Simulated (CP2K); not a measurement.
**Two attempts at C2H8AlNS (SMILES NCS[CH2][AlH2])**

Wanted: a single-point energy of C2H8AlNS, GFN2-xTB.

Program for the calculation: CP2K 2026.2.

### Step 1. Starting point

The species is C2H8AlNS (13 atoms), typed as a singlet with charge 0. SMILES: `NCS[CH2][AlH2]`. The shape comes from a force field and isn't a relaxed structure.

Bond lengths: N1–C2 1.422 Å, C2–S3 1.803 Å, S3–C4 1.827 Å, C4–Al5 1.939 Å, N1–H6 1.026 Å, N1–H7 1.093 Å, C2–H8 1.070 Å, C2–H9 1.090 Å, C4–H10 1.126 Å, C4–H11 1.161 Å, Al5–H12 1.566 Å, Al5–H13 1.554 Å. Some angles: N1–C2–S3 107.7°, C2–S3–C4 97.4°, S3–C4–Al5 114.3°, N1–C2–H8 111.7°, N1–C2–H9 108.0°, S3–C2–H8 109.2°, S3–C2–H9 110.4°, C2–N1–H6 113.1°, C2–N1–H7 106.9°, S3–C4–H10 106.9°.

### Step 2. Try one

Input file calc.inp:

```
&FORCE_EVAL
 METHOD Quickstep
 &DFT
  &QS
   METHOD XTB
   EPS_DEFAULT 1.0E-10
   &XTB
    GFN_TYPE TBLITE
    &TBLITE
     METHOD GFN2
    &END TBLITE
    CHECK_ATOMIC_CHARGES F
   &END XTB
  &END QS
  &POISSON
   PERIODIC NONE
   POISSON_SOLVER ANALYTIC
  &END POISSON
  &SCF
   SCF_GUESS ATOMIC
   EPS_SCF 1.0E-07
   MAX_SCF 4
   ADDED_MOS 4
   IGNORE_CONVERGENCE_FAILURE T
   &DIAGONALIZATION
    ALGORITHM STANDARD
   &END DIAGONALIZATION
   &MIXING
    METHOD DIRECT_P_MIXING
    ALPHA 0.4
   &END MIXING
   &SMEAR ON
    METHOD FERMI_DIRAC
    ELECTRONIC_TEMPERATURE [K] 300
   &END SMEAR
  &END SCF
  &PRINT
   &MOMENTS
    PERIODIC F
    REFERENCE COM
    MAX_MOMENT 1
   &END MOMENTS
   &MO ON
    ENERGIES T
    OCCUPATION_NUMBERS T
    NDIGITS 6
    &EACH
     QS_SCF 0
    &END EACH
    ADD_LAST NUMERIC
   &END MO
   &HIRSHFELD OFF
   &END HIRSHFELD
  &END PRINT
 &END DFT
 &SUBSYS
  &CELL
   ABC 13 13.4 12
   PERIODIC NONE
  &END CELL
  &COORD
   N     -1.135600     1.976300     1.170700
   C     -0.915600     0.860100     0.317400
   S     -0.178500    -0.451200     1.311500
   C      0.154900    -1.621600    -0.051500
   Al     1.786900    -1.260100    -1.034200
   H     -0.267100     2.447400     1.448100
   H     -1.631100     2.742400     0.569600
   H     -1.829000     0.504400    -0.112700
   H     -0.229600     1.169200    -0.471900
   H      0.156500    -2.654600     0.396500
   H     -0.787700    -1.602300    -0.729800
   H      1.774000    -0.901500    -2.558600
   H      3.122200    -1.243300    -0.240300
  &END COORD
  &TOPOLOGY
   &CENTER_COORDINATES
   &END CENTER_COORDINATES
  &END TOPOLOGY
 &END SUBSYS
&END FORCE_EVAL

&GLOBAL
 PROJECT calc
 RUN_TYPE ENERGY
 PRINT_LEVEL MEDIUM
&END GLOBAL
```

Command:

```bash
$ OMP_NUM_THREADS=1 cp2k.psmp calc.inp > calc.out
```

Standard output:

```text
CP2K| version string:                                       CP2K version 2026.2
 CP2K| Input file name                                                  calc.inp

 GLOBAL| Basis set file name                                           BASIS_SET
 GLOBAL| Potential file name                                           POTENTIAL
 GLOBAL| Coordinate file name                                      __STD_INPUT__
 GLOBAL| Method name                                                        CP2K
 GLOBAL| Project name                                                       calc
 GLOBAL| Run type                                                         ENERGY
 GLOBAL| FFT library                                                       FFTW3
 GLOBAL| Diagonalization library                                       ScaLAPACK
 GLOBAL| Global print level                                               MEDIUM
 GLOBAL| Total number of message passing processes                             1
 GLOBAL| Number of threads for this process                                    1
 GLOBAL| CPU model name                                 Intel(R) Xeon(R) 6975P-C

[... 48 lines left out ...]
 xTB| tblite SCC mixer min weight:                                     1.000E+00
[... 1 line left out ...]
 xTB| tblite SCC mixer weight factor:                                  1.000E-02
[... 158 lines left out ...]
  Core Hamiltonian energy:                                    -15.73102302478382
[... 1 line left out ...]
  Electrostatic energy:                                         0.08421540896935
[... 1 line left out ...]
  Non-self consistent dispersion energy:                        0.00001347022249
[... 2 lines left out ...]
  Fermi energy:                                                -0.26072455523954
[... 2 lines left out ...]
  Total energy (extrapolated to T->0):                        -15.51658749518610
[... 1 line left out ...]
 *** WARNING in qs_scf.F:700 :: SCF run NOT converged ***
[... 11 lines left out ...]
 TB_DIPOLE| Dipole type                                             non-periodic
[... 1 line left out ...]
 TB_DIPOLE| Moment [a.u.]           0.54779740       0.12250831      -1.16650194
[... 1 line left out ...]
 TB_DIPOLE| Derivative [a.u.]       0.00000000       0.00000000       0.00000000
[... 46 lines left out ...]
 -------------------------------------------------------------------------------
```

Wall time 0.91 s (1 thread of Intel Xeon 6975P-C (Granite Rapids), shared host); peak memory 0.19 GiB.

### Step 3. What went wrong

The run stopped without converging.

What is wrong: few scf steps. The sound run differs in this: SCF iteration cap 150 in place of 4.

### Step 4. Second attempt

Input file calc.inp:

```
&GLOBAL
    PROJECT_NAME calc
    RUN_TYPE ENERGY
    PRINT_LEVEL MEDIUM
&END

&FORCE_EVAL
    METHOD Quickstep
    &DFT
        &QS
            METHOD XTB
            EPS_DEFAULT 1.0E-10
            &XTB
                GFN_TYPE TBLITE
                &TBLITE
                    METHOD GFN2
                &END
                CHECK_ATOMIC_CHARGES F
            &END
        &END
        &POISSON
            PERIODIC NONE
            POISSON_SOLVER ANALYTIC
        &END
        &SCF
            SCF_GUESS ATOMIC
            EPS_SCF 1.0E-07
            MAX_SCF 150
            ADDED_MOS 4
            &DIAGONALIZATION
                ALGORITHM STANDARD
            &END
            &MIXING
                METHOD DIRECT_P_MIXING
                ALPHA 0.4
            &END
            &SMEAR ON
                METHOD FERMI_DIRAC
                ELECTRONIC_TEMPERATURE [K] 300
            &END
        &END
        &PRINT
            &MOMENTS
                PERIODIC F
                REFERENCE COM
                MAX_MOMENT 1
            &END
            &MO ON
                ENERGIES T
                OCCUPATION_NUMBERS T
                NDIGITS 6
                &EACH
                    QS_SCF 0
                &END
                ADD_LAST NUMERIC
            &END
            &HIRSHFELD OFF
            &END
        &END
    &END
    &SUBSYS
        &CELL
            ABC 13 13.4 12
            PERIODIC NONE
        &END
        &COORD
            N     -1.135600     1.976300     1.170700
            C     -0.915600     0.860100     0.317400
            S     -0.178500    -0.451200     1.311500
            C      0.154900    -1.621600    -0.051500
            Al     1.786900    -1.260100    -1.034200
            H     -0.267100     2.447400     1.448100
            H     -1.631100     2.742400     0.569600
            H     -1.829000     0.504400    -0.112700
            H     -0.229600     1.169200    -0.471900
            H      0.156500    -2.654600     0.396500
            H     -0.787700    -1.602300    -0.729800
            H      1.774000    -0.901500    -2.558600
            H      3.122200    -1.243300    -0.240300
        &END
        &TOPOLOGY
            &CENTER_COORDINATES
            &END
        &END
    &END
&END
```

Command:

```bash
$ OMP_NUM_THREADS=1 cp2k.psmp -i calc.inp > calc.out 2>&1
```

Standard output:

```text
CP2K| version string:                                       CP2K version 2026.2
 CP2K| Input file name                                                  calc.inp

 GLOBAL| Basis set file name                                           BASIS_SET
 GLOBAL| Potential file name                                           POTENTIAL
 GLOBAL| Coordinate file name                                      __STD_INPUT__
 GLOBAL| Method name                                                        CP2K
 GLOBAL| Project name                                                       calc
 GLOBAL| Run type                                                         ENERGY
 GLOBAL| FFT library                                                       FFTW3
 GLOBAL| Diagonalization library                                       ScaLAPACK
 GLOBAL| Global print level                                               MEDIUM
 GLOBAL| Total number of message passing processes                             1
 GLOBAL| Number of threads for this process                                    1
 GLOBAL| CPU model name                                 Intel(R) Xeon(R) 6975P-C

[... 48 lines left out ...]
 xTB| tblite SCC mixer min weight:                                     1.000E+00
[... 1 line left out ...]
 xTB| tblite SCC mixer weight factor:                                  1.000E-02
[... 171 lines left out ...]
  *** SCF run converged in    19 steps ***
[... 2 lines left out ...]
  Repulsive potential energy:                                   0.13852027537160
[... 1 line left out ...]
  Self-consistent dispersion energy:                           -0.00814294632730
[... 2 lines left out ...]
  Electronic entropic energy:                                  -0.00000000000000
[... 2 lines left out ...]
  Total energy:                                               -15.53556828094328
[... 12 lines left out ...]
 TB_DIPOLE| Dipole type                                             non-periodic
[... 1 line left out ...]
 TB_DIPOLE| Moment [a.u.]          -0.21348902       0.06946941      -0.48099354
[... 1 line left out ...]
 TB_DIPOLE| Derivative [a.u.]       0.00000000       0.00000000       0.00000000
[... 46 lines left out ...]
 -------------------------------------------------------------------------------
```

Run time: 0.93 s. Hardware: 1 thread of Intel Xeon 6975P-C (Granite Rapids), shared host; peak memory 0.18 GiB.

### Step 5. Outcome

At GFN2-xTB:

| quantity | value |
| --- | --- |
| total energy | -15.53557 Eh |
| dipole moment (from atomic charges alone) | 1.35 D |
| HOMO energy | -9.52 eV |
| LUMO energy | -6.36 eV |
| HOMO–LUMO gap | 3.16 eV |

In words: Mulliken charges run from -0.32 on N1 to +0.38 on Al5.
